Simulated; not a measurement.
# GdCu2Si2 (ThCr2Si2 type): how the settings move a single-point run, part 2 of 2

Question: which choices in the input matter for GdCu2Si2 (ThCr2Si2 type)?

Reference level DFT PBE+U, scalar-relativistic, plane waves, PAW.

**6. Changed: hubbard.sites [{species: Cu, l: d, u_eff: 3.0}], hubbard.double_counting fll, lower_state_search left out**

File input.yaml:

```yaml
crystal:
  lattice:
    - [-2.006756295, 2.006756295, 4.9874083922]
    - [2.006756295, -2.006756295, 4.9874083922]
    - [2.006756295, 2.006756295, -4.9874083922]
  atoms:
    - { symbol: Gd, position: [0.0, 0.0, 0.0], spin: 7.0 }
    - { symbol: Cu, position: [0.75, 0.25, 0.5] }
    - { symbol: Cu, position: [0.25, 0.75, 0.5] }
    - { symbol: Si, position: [0.3811465613, 0.3811465613, 0.0] }
    - { symbol: Si, position: [0.6188534387, 0.6188534387, 0.0] }
basis:
  ecutwfc: 420
  ecutrho_ratio: 4
kpoints:
  mp_grid: { grid: [8, 8, 8] }
hamiltonian:
  xc: pbe
  hubbard: { sites: [{ species: Cu, l: d, u_eff: 3.0 }], double_counting: fll }
scf:
  occupations: { method: gaussian, width: 0.05 }
output:
  forces: true
  stress: true
magnetization:
  spin_polarized: true
```

Launch:

```bash
$ dft run input.yaml --threads 4 --pin off --max-ram 8192MiB --backend cpu --events-out ev --progress --plain --runs-dir out
```

Log:

```text
Warning: RAYON_NUM_THREADS=4 ignored (pool sized by the plan → 4); use --threads N
basis.fft_grid_basis auto: the FFT boxes are laid along the combinations [[1, 0, 1], [0, 1, 1], [0, 0, 1]] of the cell's own vectors, 4.014, 4.014 and 5.738 Å long. The dense box has 27×27×40 points. Along the cell's own vectors, as sized, it would have 40×40×40, 2.19 times as many. Of the 16 symmetry operations that the crystal satisfies within crystal.symmetry.tolerance (time reversal apart; of a slab, those that keep its plane) the dense box along the cell's own vectors carries 16, and the one as laid loses 12 of those. basis.fft_grid_basis: typed keeps the cell's own vectors: state it where this run's energies or levels are differenced outside the engine with another run's, or held beside a run that keeps those vectors.
Gd: projections on atomic orbitals take those of the free atom [Kr 4d10] 4f7 5s2 5p6 5d1 6s2, of charge +0.00 (hamiltonian.pseudopotentials.projection_atoms); the dataset's partial waves leave at most 2.5e-4 of an orbital's norm unspanned inside its sphere
Cu: projections on atomic orbitals take those of the free atom [Ne] 3s2 3p6 3d10 4s1, of charge +0.00 (hamiltonian.pseudopotentials.projection_atoms); the dataset's partial waves leave at most 2.0e-6 of an orbital's norm unspanned inside its sphere
Si: projections on atomic orbitals take those of the free atom [Ne] 3s2 3p2, of charge +0.00 (hamiltonian.pseudopotentials.projection_atoms); the dataset's partial waves leave at most 6.1e-8 of an orbital's norm unspanned inside its sphere
Engine: dft, x86_64-unknown-linux-gnu
Pseudopotentials: kind: paw
Pseudopotential: Gd, paw, valence charge 18, recommended cutoff 420 eV (normal), Gd.paw
Pseudopotential: Cu, paw, valence charge 19, recommended cutoff 420 eV (normal), Cu.paw
Pseudopotential: Si, paw, valence charge 4, recommended cutoff 420 eV (normal), Si.paw
Functional definition: PBE
  parameter kappa = 0.804
  parameter beta = 0.06672455060314922
  exchange = pbe_x(kappa = kappa, mu = beta*pi^2/3)
  correlation = pbe_c(beta = beta)
Crystal: 5 atoms, lattice volume = 80.339 Å³
Basis set: ecut = 420 eV, 1589 PW (Γ), FFT grids on a1+a3, a2+a3, a3, exchange–correlation on 54×54×80 points (8 copies of the dense FFT grid, shifted against one another)
Bands: 43, of which v1, the nominal top of the filled ones, is band 32 counted from 1 (31 counted from 0)
Symmetry: 16 space group operations
Space group: I4/mmm (ITA 139), of the structure as read, at distance tolerance 4.3e-5 Å
Magnetic group: BNS 139.531 (UNI 1191), of the structure as read, at distance tolerance 4.3e-5 Å
k-points: 59 of 512
Non-local potential: Gd, projectors of the file, l = 0: 3, l = 1: 2, l = 2: 2, l = 3: 3
Non-local potential: Cu, projectors of the file, l = 0: 3, l = 1: 2, l = 2: 3, l = 3: 1
Non-local potential: Si, projectors of the file, l = 0: 2, l = 1: 2, l = 2: 2
PAW form: soft (Blöchl's): semilocal exchange-correlation on the pseudo side does not see the compensation charge
PAW one-centre angular grid: Gd, 590 points (default); XC on 64 Gauss nodes
PAW one-centre angular grid: Cu, 590 points (default); XC on 64 Gauss nodes
PAW one-centre angular grid: Si, 110 points (default); XC on 64 Gauss nodes
Initial density: superposition of atomic densities (chi_scale 0.1, normalization cell, long waves kept (reshape's long-wave potential 0.00 eV rms))
Starting moments: Σ|m| = 7 μB on 1 of 5 sites
Initial wavefunctions: pseudopotential atomic-orbital guess
Functional: x = pbe(κ = 0.804, μ = 0.2195149727645171), c = pbe(β = 0.06672455060314922)
SCF iter   1: F=—  HF=-23868.971089 eV  |F-HF|=—  |Δ(HF+E_count)|=         —  Δρ=2.45e-1 (↑2.31e-1 ↓2.45e-1)  dr2=1.62e2  dr2_m=6.21e-2  M=7.059 μB ∫|m|=7.170 μB  β_m=0.30  ethr=3.10e-3  ⟨swp⟩=6.6  Hψ=19440  notcnv=0  defer=1
Mixer restart at iter 1: flushing history
preconditioner: auto → Kerker (q_TF=auto, 2.627 Å⁻¹)  [metal: Δε(μ)=0.001 eV  Ē_g=8.220 eV  σ=0.050 eV  W_gap=0.02  n_scr=32 (ndim 8)  ℏωp=28.1 eV  f_vac=0.000  D(μ)=8.50/eV (n_scr^D=102)]
spin=Collinear: Kerker preconditioning applied to the charge; magnetization (m = ρ↑ − ρ↓) channel mixes plain (no charge-response kernel on spin).
SCF iter   2: F=—  HF=-23861.475785 eV  |F-HF|=—  |Δ(HF+E_count)|=    7.50e0  Δρ=8.69e-2 (↑8.14e-2 ↓8.69e-2)  dr2=9.66e0  dr2_m=6.37e-2  M=6.832 μB ∫|m|=6.953 μB  β_m=0.26  ethr=3.10e-3  ⟨swp⟩=4.0  Hψ=14994  notcnv=0  defer=373
SCF iter   3: F=—  HF=-23856.701983 eV  |F-HF|=—  |Δ(HF+E_count)|=    4.77e0  Δρ=2.18e-2 (↑1.78e-2 ↓2.18e-2)  dr2=1.12e0  dr2_m=4.63e-2  M=6.843 μB ∫|m|=6.957 μB  β_m=0.40  ethr=3.10e-3  ⟨swp⟩=2.9  Hψ=12002  notcnv=0  defer=429
SCF iter   4: F=—  HF=-23856.313232 eV  |F-HF|=—  |Δ(HF+E_count)|=   3.89e-1  Δρ=1.72e-2 (↑1.67e-2 ↓1.72e-2)  dr2=1.30e0  dr2_m=2.49e-2  M=6.850 μB ∫|m|=6.993 μB  β_m=0.62  ethr=1.76e-3  ⟨swp⟩=2.8  Hψ=10947  notcnv=0  defer=437
SCF iter   5: F=—  HF=-23856.533038 eV  |F-HF|=—  |Δ(HF+E_count)|=   2.20e-1  Δρ=2.25e-2 (↑2.18e-2 ↓2.25e-2)  dr2=1.19e0  dr2_m=3.78e-3  M=6.883 μB ∫|m|=7.109 μB  β_m=0.81  ethr=1.76e-3  ⟨swp⟩=2.8  Hψ=8564  notcnv=0  defer=437
SCF iter   6: F=—  HF=-23856.444819 eV  |F-HF|=—  |Δ(HF+E_count)|=   8.82e-2  Δρ=1.43e-2 (↑1.31e-2 ↓1.43e-2)  dr2=4.81e-1  dr2_m=3.90e-3  M=6.908 μB ∫|m|=7.130 μB  β_m=0.65  ethr=1.76e-3  ⟨swp⟩=2.4  Hψ=7127  notcnv=0  defer=443
SCF iter   7: F=—  HF=-23856.389321 eV  |F-HF|=—  |Δ(HF+E_count)|=   5.55e-2  Δρ=7.89e-3 (↑6.46e-3 ↓7.89e-3)  dr2=1.79e-1  dr2_m=7.88e-4  M=6.930 μB ∫|m|=7.145 μB  β_m=0.67  ethr=7.51e-4  ⟨swp⟩=2.1  Hψ=6396  notcnv=0  defer=445
SCF iter   8: F=—  HF=-23856.372213 eV  |F-HF|=—  |Δ(HF+E_count)|=   1.71e-2  Δρ=4.76e-3 (↑3.93e-3 ↓4.76e-3)  dr2=6.79e-2  dr2_m=3.88e-4  M=6.934 μB ∫|m|=7.148 μB  β_m=0.71  ethr=2.80e-4  ⟨swp⟩=2.0  Hψ=5951  notcnv=0  defer=445
SCF iter   9: F=—  HF=-23856.361312 eV  |F-HF|=—  |Δ(HF+E_count)|=   1.09e-2  Δρ=4.92e-4 (↑4.86e-4 ↓4.92e-4)  dr2=1.04e-3  dr2_m=1.89e-6  M=6.943 μB ∫|m|=7.153 μB  β_m=0.82  ethr=1.06e-4  ⟨swp⟩=2.1  Hψ=7261  notcnv=0  defer=444
SCF iter  10: F=—  HF=-23856.361163 eV  |F-HF|=—  |Δ(HF+E_count)|=   1.49e-4  Δρ=2.00e-4 (↑1.64e-4 ↓2.00e-4)  dr2=7.56e-5  dr2_m=6.26e-7  M=6.943 μB ∫|m|=7.152 μB  β_m=0.91  ethr=1.63e-6  ⟨swp⟩=2.1  Hψ=6995  notcnv=0  defer=444
SCF iter  11: F=—  HF=-23856.361165 eV  |F-HF|=—  |Δ(HF+E_count)|=   1.92e-6  Δρ=3.66e-5 (↑2.47e-5 ↓3.66e-5)  dr2=2.59e-6  dr2_m=6.16e-8  M=6.942 μB ∫|m|=7.152 μB  β_m=0.95  ethr=1.18e-7  ⟨swp⟩=2.3  Hψ=7429  notcnv=0  defer=444
SCF iter  12: F=—  HF=-23856.361165 eV  |F-HF|=—  |Δ(HF+E_count)|=   2.80e-7  Δρ=1.03e-5 (↑1.03e-5 ↓8.75e-6)  dr2=2.92e-7  dr2_m=9.02e-10  M=6.942 μB ∫|m|=7.152 μB  β_m=0.98  ethr=4.05e-9  ⟨swp⟩=2.0  Hψ=7780  notcnv=0  defer=444
SCF iter  13: F=—  HF=-23856.361165 eV  |F-HF|=—  |Δ(HF+E_count)|=   6.54e-8  Δρ=1.11e-5 (↑1.04e-5 ↓1.11e-5)  dr2=2.31e-7  dr2_m=9.31e-10  M=6.942 μB ∫|m|=7.152 μB  β_m=0.84  ethr=4.57e-10  ⟨swp⟩=2.0  Hψ=7977  notcnv=0  defer=444
SCF iter  14: F=-23856.361165 eV  HF=-23856.361165 eV  |F-HF|=4.04e-8  |Δ(HF+E_count)|=   4.72e-8  Δρ=4.55e-6 (↑4.26e-6 ↓4.55e-6)  dr2=4.06e-8  dr2_m=5.47e-10  M=6.942 μB ∫|m|=7.152 μB  ethr=1.56e-10  ⟨swp⟩=3.0  Hψ=18911  notcnv=0
SCF 1 converged in 14 iterations: F = -23856.361165 eV  dr2 = 4.06e-8
SCF converged after 14 iterations
Magnetization: 6.9419 μB (35.4710 up, 28.5290 down)
Absolute magnetization: 7.1554 μB (∫|ρ↑−ρ↓|, with the PAW one-centre terms)
Spin contamination: 0.0879 ħ² per cell (⟨S²⟩ above its minimum at these occupations)
Per-site moments (μB) at R_I (Å): [(6.9518702109877735, 1.268707425386197), (-0.010746974997541823, 0.9881386533659999), (-0.010746974997541972, 0.9881386533659999), (-0.023284792204572417, 0.9780715520634436), (-0.023284792204572576, 0.9780715520634436)]
Free energy (F): -23856.361165 eV
Harris-Foulkes:  -23856.361165 eV  (|F-HF|=4.04e-8)
Internal energy: -23856.358134 eV  (E = F + TS)
E sigma→0 (E₀):  -23856.359649 eV
Entropy (-TS):   -0.003031 eV (-0.606 meV/atom)
Fermi energy:    13.684544 eV
--- Per-component energies (eV) ---
  E_band       = -808.131369
  E_kinetic    = 1088.161245
  E_local      = -12583.682402  (includes V_loc(G=0)·N_el)
  E_nonlocal   = 1119.786629
  E_hartree    = 5595.457180
  E_xc         = -526.271971
  E_vxc        = -582.378315  (∫ρ·V_xc dr)
  E_hubbard    = 0.755165  (on-site DFT+U / exact-exchange correction)
  E_vhub       = -27.712010  (the Hubbard potential's part of the band-sum identity)
  E_paw        = -10800.969758  (= ΣΔE_a)
  E_vpaw       = -1013.192930  (= ΣTr[D̂ρ^β])
  E_aug_tail   = 0.000627  (compensation charges beyond the density's cutoff)
  E_ewald      = -7749.594848
  E_smearing   = -0.003031  (= −TS)
  E_closure    = -0.000000  (closes the sum)
  Σ components = -23856.361165   (vs F -23856.361165, Δ=0.00e0)
--- Forces (eV/Å), atoms counted from 1 ---
  atom   1  Gd    -0.00000000    -0.00000000     0.00000000
  atom   2  Cu     0.00000000    -0.00000000     0.00000000
  atom   3  Cu    -0.00000000    -0.00000000     0.00000000
  atom   4  Si    -0.00000000    -0.00000000     0.21317091
  atom   5  Si     0.00000000    -0.00000000    -0.21317091
  max |Σ_I F_I| component: 5.55e-17 eV/Å
--- Stress (GPa, compression-positive) ---
        0.740649      -0.000000       0.000000
       -0.000000       0.740649       0.000000
        0.000000       0.000000       0.890292
  P = ⅓ Tr σ = 0.7905 GPa (7.905 kbar)
Occupation matrices written to <dir>
```

Wall time 8.1 s (4 threads of Intel Xeon Platinum 8488C (Sapphire Rapids), shared host); peak memory 0.85 GiB.

Changing the Hubbard U and search for lower states moves the energy by +131.2 meV/atom, and the pressure goes from 0.0 to 0.8 GPa, the absolute moment goes from 7.28 to 7.16 μB and the largest force goes from 0.00 to 0.21 eV/Å. The U term adds an energy of its own, so the shift says nothing about which run is better.

**7. Changed: preconditioner kerker_dos, dr2_threshold 1.0e-06, lower_state_search left out**

File input.yaml:

```yaml
crystal:
  lattice:
    - [-2.006756295, 2.006756295, 4.9874083922]
    - [2.006756295, -2.006756295, 4.9874083922]
    - [2.006756295, 2.006756295, -4.9874083922]
  atoms:
    - { symbol: Gd, position: [0.0, 0.0, 0.0], spin: 7.0 }
    - { symbol: Cu, position: [0.75, 0.25, 0.5] }
    - { symbol: Cu, position: [0.25, 0.75, 0.5] }
    - { symbol: Si, position: [0.3811465613, 0.3811465613, 0.0] }
    - { symbol: Si, position: [0.6188534387, 0.6188534387, 0.0] }
basis:
  ecutwfc: 420
  ecutrho_ratio: 4
kpoints:
  mp_grid: { grid: [8, 8, 8] }
hamiltonian:
  xc: pbe
  hubbard: { sites: [{ species: Gd, l: f, u_eff: 6.0 }] }
scf:
  occupations: { method: gaussian, width: 0.05 }
  mixing: { preconditioner: kerker_dos }
  convergence: { dr2_threshold: 1.0e-06 }
output:
  forces: true
  stress: true
magnetization:
  spin_polarized: true
```

Launch:

```bash
$ dft run input.yaml --threads 4 --pin off --max-ram 8192MiB --backend cpu --events-out ev --progress --plain --runs-dir out
```

Log, cut to the lines that bear on the results:

```text
Warning: scf.convergence.dr2_threshold = 1e-6 eV is looser than this run's default, which is 1e-7 eV or tighter. The error in the forces grows as the threshold's square root, so leave the key out unless less accurate forces are enough
Warning: output.stress: scf.convergence.dr2_threshold = 1e-6 eV is looser than the 5e-10 eV advised for a printed stress (1e-10 eV for each atom of the cell: 5). What an SCF threshold leaves in a stress goes as its square root, and in the free energy as the threshold itself, and one [...]
Warning: RAYON_NUM_THREADS=4 ignored (pool sized by the plan → 4); use --threads N
[...]
Gd: projections on atomic orbitals take those of the free atom [Kr 4d10] 4f7 5s2 5p6 5d1 6s2, of charge +0.00 (hamiltonian.pseudopotentials.projection_atoms); the dataset's partial waves leave at most 2.5e-4 of an orbital's norm unspanned inside its sphere
Cu: projections on atomic orbitals take those of the free atom [Ne] 3s2 3p6 3d10 4s1, of charge +0.00 (hamiltonian.pseudopotentials.projection_atoms); the dataset's partial waves leave at most 2.0e-6 of an orbital's norm unspanned inside its sphere
[...]
Magnetization: 7.1751 μB (35.5876 up, 28.4124 down)
Absolute magnetization: 7.2818 μB (∫|ρ↑−ρ↓|, with the PAW one-centre terms)
Spin contamination: 0.0172 ħ² per cell (⟨S²⟩ above its minimum at these occupations)
Per-site moments (μB) at R_I (Å): [(7.083569297545187, 1.268707425386197), (4.0343091148595815e-5, 0.9881386533659999), (4.0343091148947876e-5, 0.9881386533659999), (-0.014697365822523402, 0.9780715520634436), (-0.014697365822523126, 0.9780715520634436)]
Free energy (F): -23857.017024 eV
[...]
E sigma→0 (E₀):  -23857.016239 eV
Entropy (-TS):   -0.001570 eV (-0.314 meV/atom)
Fermi energy:    13.858758 eV
[...]
--- Forces (eV/Å), atoms counted from 1 ---
  atom   1  Gd    -0.00000000     0.00000000     0.00000000
  atom   2  Cu     0.00000000    -0.00000000     0.00000000
  atom   3  Cu    -0.00000000     0.00000000     0.00000000
  atom   4  Si    -0.00000000     0.00000000     0.00169706
  atom   5  Si    -0.00000000    -0.00000000    -0.00169706
[...]
--- Stress (GPa, compression-positive) ---
       -0.004759       0.000000      -0.000000
        0.000000      -0.004759       0.000000
       -0.000000      -0.000000       0.009625
  P = ⅓ Tr σ = 0.0000 GPa (0.000 kbar)
Occupation matrices written to <dir>
```

Run time: 12 s. Hardware: 4 threads of Intel Xeon Platinum 8488C (Sapphire Rapids), shared host; peak memory 0.85 GiB.

The changed input (mixing, convergence setting and search for lower states) leaves the energy the same to the digits printed.

**8. All runs together**

This closing draws on all 2 parts.

```csv
run,ending,energy change,pressure (GPa),gap (eV),abs. moment (μB),force (eV/Å),cycles,time
reference,converged,0,0.0,0.00,7.28,0.00,-,32 s
"1: chi_scale 0.1, lower_state_search left out",converged,0.0 meV/atom,0.0,0.00,7.28,0.00,15,8.5 s
"2: occupations.method fermi_dirac, dr2_threshold 1.0e-09, lower_state_search left out",converged,0.0 meV/atom (σ→0),0.0,0.00,7.28,0.00,16,9.8 s
"3: ecutwfc 450 eV, occupations.width 0.01, lower_state_search left out",converged,-0.6 meV/atom (σ→0),0.0,0.00,7.29,0.01,15,10 s
"4: hubbard.sites [{species: Cu, l: d, u_eff: 3.0}], hubbard.double_counting fll, lower_state_search left out",converged,+131.2 meV/atom (U changed: no physical gain or loss),0.8,0.00,7.16,0.21,14,8.1 s
"5: preconditioner kerker_dos, dr2_threshold 1.0e-06, lower_state_search left out",converged,0.0 meV/atom,0.0,0.00,7.28,0.00,16,12 s
```

Times don't compare one to one where runs were asked for different outputs or read a saved state (see the inputs); cycles may leave out searches for a lower state.

Residual by cycle in the longest SCF loop of each run; runs are numbered as in the table. The quantity is the density residual dr2, in eV.

```csv
cycle,reference,run 1,run 2,run 3,run 4,run 5
1,7.1e-11,311,311,312,162,311
2,9.9e-11,31.4,31.3,31.3,9.66,25
4,-,1.99,1.99,1.06,1.3,1.35
5,-,1.33,1.33,1.66,1.19,1.2
6,-,0.918,0.911,1.19,0.481,0.936
8,-,0.0692,0.0892,0.12,0.0679,0.198
9,-,0.012,0.0238,0.0251,0.00104,0.0522
11,-,1.5e-5,9.6e-6,2.7e-6,2.6e-6,6.9e-7
12,-,3.2e-6,1.8e-6,4.2e-6,2.9e-7,3.9e-7
13,-,4.0e-6,4.7e-6,1.3e-6,2.3e-7,3.3e-7
15,-,3.0e-8,3.4e-9,6.0e-9,-,1.3e-8
16,-,-,2.3e-10,-,-,1.9e-10
```

What this shows: A changed U is a change of model: its shifts are not errors of convergence.
